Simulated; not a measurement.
# SrTlF3: one candidate of a structure search, part 4 of 4

The task: take a trial cell of SrTlF3 to zero force and stress.

DFT PBE, scalar-relativistic, plane waves, PAW. Earlier steps stand in the parts before.

### 5 Relaxation repeated from the relaxed cell

input.yaml

```yaml
crystal:
  lattice:
    - [4.9157486985, 0.0, 0.0]
    - [-2.4578743492, 4.2571632516, 0.0]
    - [0.0, 0.0, 7.8621993702]
  atoms:
    - { symbol: Sr, position: [0.0, 0.0, 0.0] }
    - { symbol: Tl, position: [0.0, 0.0, 0.5] }
    - { symbol: F, position: [0.5, 0.0, 0.0] }
    - { symbol: F, position: [0.0, 0.5, 0.0] }
    - { symbol: F, position: [0.5, 0.5, 0.0] }
basis:
  ecutwfc: 420
kpoints:
  mp_grid: { grid: [12, 12, 6] }
hamiltonian:
  xc: pbe
scf:
  occupations: { method: gaussian, width: 0.1 }
output:
  forces: true
  stress: true
  eigenvalues: true
relax:
  adjacent_minimum: "off"
  f_tol: 0.01
  max_steps: 80
  cell: { stress_tol: 0.05 }
```

On the command line:

```console
dft run input.yaml --threads 1 --pin off --max-ram 2560MiB --backend cpu --events-out ev --progress --plain --runs-dir out
```

Log, shortened:

```text
Warning: RAYON_NUM_THREADS=1 ignored (pool sized by the plan → 1); use --threads N
[...]
Pseudopotentials: kind: paw
Pseudopotential: Sr, paw, valence charge 10, recommended cutoff 420 eV (normal), Sr.paw
Pseudopotential: Tl, paw, valence charge 13, recommended cutoff 420 eV (normal), Tl.paw
Pseudopotential: F, paw, valence charge 7, recommended cutoff 420 eV (normal), F.paw
Functional definition: PBE
[...]
Crystal: 5 atoms, lattice volume = 164.533 Å³
[...]
  cell:  # Å, volume = 164.5334 Å³
    - [4.915748698545443, -2.8867716866326657e-11, 0.0]
    - [-2.4578743492477213, 4.257163251575079, 0.0]
    - [0.0, 0.0, 7.8621993702]
  atoms:
    - { symbol: Sr, position: [0.0, 0.0, 0.0] }
    - { symbol: Tl, position: [0.0, 0.0, 0.5] }
    - { symbol: F, position: [0.5000000000000001, 0.0, 0.0] }
    - { symbol: F, position: [2.7755575615628914e-17, 0.5000000000000001, 0.0] }
    - { symbol: F, position: [0.5, 0.5, 0.0] }
```

Wall time 25 s (1 thread of Intel Xeon 6975P-C (Granite Rapids), shared host); peak memory 0.64 GiB.

Step by step:

| step | E - E(step 1) (eV/cell) | largest force component (eV/Å) | pressure (GPa) | volume (Å³) |
| --- | --- | --- | --- | --- |
| 1 | 0.0000 | 0.0000 | 0.01 | 164.53 |
| 2 | 0.0000 | 0.0000 | 0.01 | 164.53 |

Step 1 is the start. Step 2 repeats the geometry before it on a plane-wave basis chosen anew for that cell, so its energy need not be comparable with the rows above.

|  | before | after | change |
| --- | --- | --- | --- |
| a (Å) | 4.916 | 4.916 | 0.0 % |
| b (Å) | 4.916 | 4.916 | 0.0 % |
| c (Å) | 7.862 | 7.862 | 0.0 % |
| volume (Å³/atom) | 32.91 | 32.91 | 0.0 % |
| shortest distance (Å) | 2.458 | 2.458 | 0.0 % |
| space group (0.01 Å) | P6/mmm | P6/mmm | same |

The run keeps the 24 symmetry operations of the start, so it could not have lowered the symmetry.

### 6 Variant: ecutwfc 600 eV, chi_scale 0.3

Edit input.yaml of step 5 so:

```diff
@@ -12,3 +12,3 @@
 basis:
-  ecutwfc: 420
+  ecutwfc: "600 eV"
 kpoints:
@@ -19,10 +19,6 @@
   occupations: { method: gaussian, width: 0.1 }
+  initial_density: { chi_scale: 0.3 }
 output:
   forces: true
+  eigenvalues: true
   stress: true
-  eigenvalues: true
-relax:
-  adjacent_minimum: "off"
-  f_tol: 0.01
-  max_steps: 80
-  cell: { stress_tol: 0.05 }
```

On the command line:

```console
dft run input.yaml --threads 1 --pin off --max-ram 2560MiB --backend cpu --events-out ev --progress --plain --runs-dir out
```

Log, shortened:

```text
Warning: RAYON_NUM_THREADS=1 ignored (pool sized by the plan → 1); use --threads N
[...]
[... 5 set-up lines as earlier in the session ...]
[...]
Crystal: 5 atoms, lattice volume = 164.533 Å³
[...]
  atom   2  Tl     0.00000000     0.00000000     0.00000000
  atom   3  F     -0.00000000     0.00000000     0.00000000
  atom   4  F      0.00000000     0.00000000     0.00000000
  atom   5  F      0.00000000    -0.00000000     0.00000000
[...]
--- Stress (GPa, compression-positive) ---
        0.000985       0.000000       0.000000
       -0.000000       0.000985       0.000000
        0.000000       0.000000       0.034179
  P = ⅓ Tr σ = 0.0120 GPa (0.120 kbar)
--- Band table (eV; the first three rows and the last of 76) ---
[... band rows left out ...]
[...]
```

It took 44 s on 1 thread of Intel Xeon 6975P-C (Granite Rapids), shared host; peak memory 0.76 GiB.

| run | ending | energy change | pressure (GPa) | gap (eV) | force (eV/Å) | cycles | time |
| --- | --- | --- | --- | --- | --- | --- | --- |
| step 5 | converged | 0 | 0.0 | 0.00 | 0.00 | - | 25 s |
| variant | converged | -3.5 meV/atom | 0.0 | 0.00 | 0.00 | 23 | 44 s |

Changing the cutoff and start moves the energy by -3.5 meV/atom. More plane waves (600 against 420 eV) lower the energy, so the reference carries about that much basis error.

### 7 Results

The summary covers parts 1 to 4. Changes of volume or cell count from the first structure of part 1.

| quantity | value |
| --- | --- |
| symmetry at the end (tolerance 0.05 Å) | space group P6/mmm (No. 191) |
| conventional cell | a = 4.916 Å, b = 4.916 Å, c = 7.862 Å, α = 90.00°, β = 90.00°, γ = 120.00° |
| volume | 32.91 Å³/atom |
| energy over the elements (uncorrected; H, N, O, F and Cl as molecules) | -1.80 eV/atom |
| gap on the mesh | none (metal) |

The space group P6/mmm (No. 191) is kept, and the volume per atom grows by 58.0 % from the first guess. It lies below the elements, which doesn't yet make it stable: competing phases were not computed in this session. No finished test with a distortion of lower symmetry is shown, so the end may be a saddle point. Spin-orbit coupling is left out for Tl.
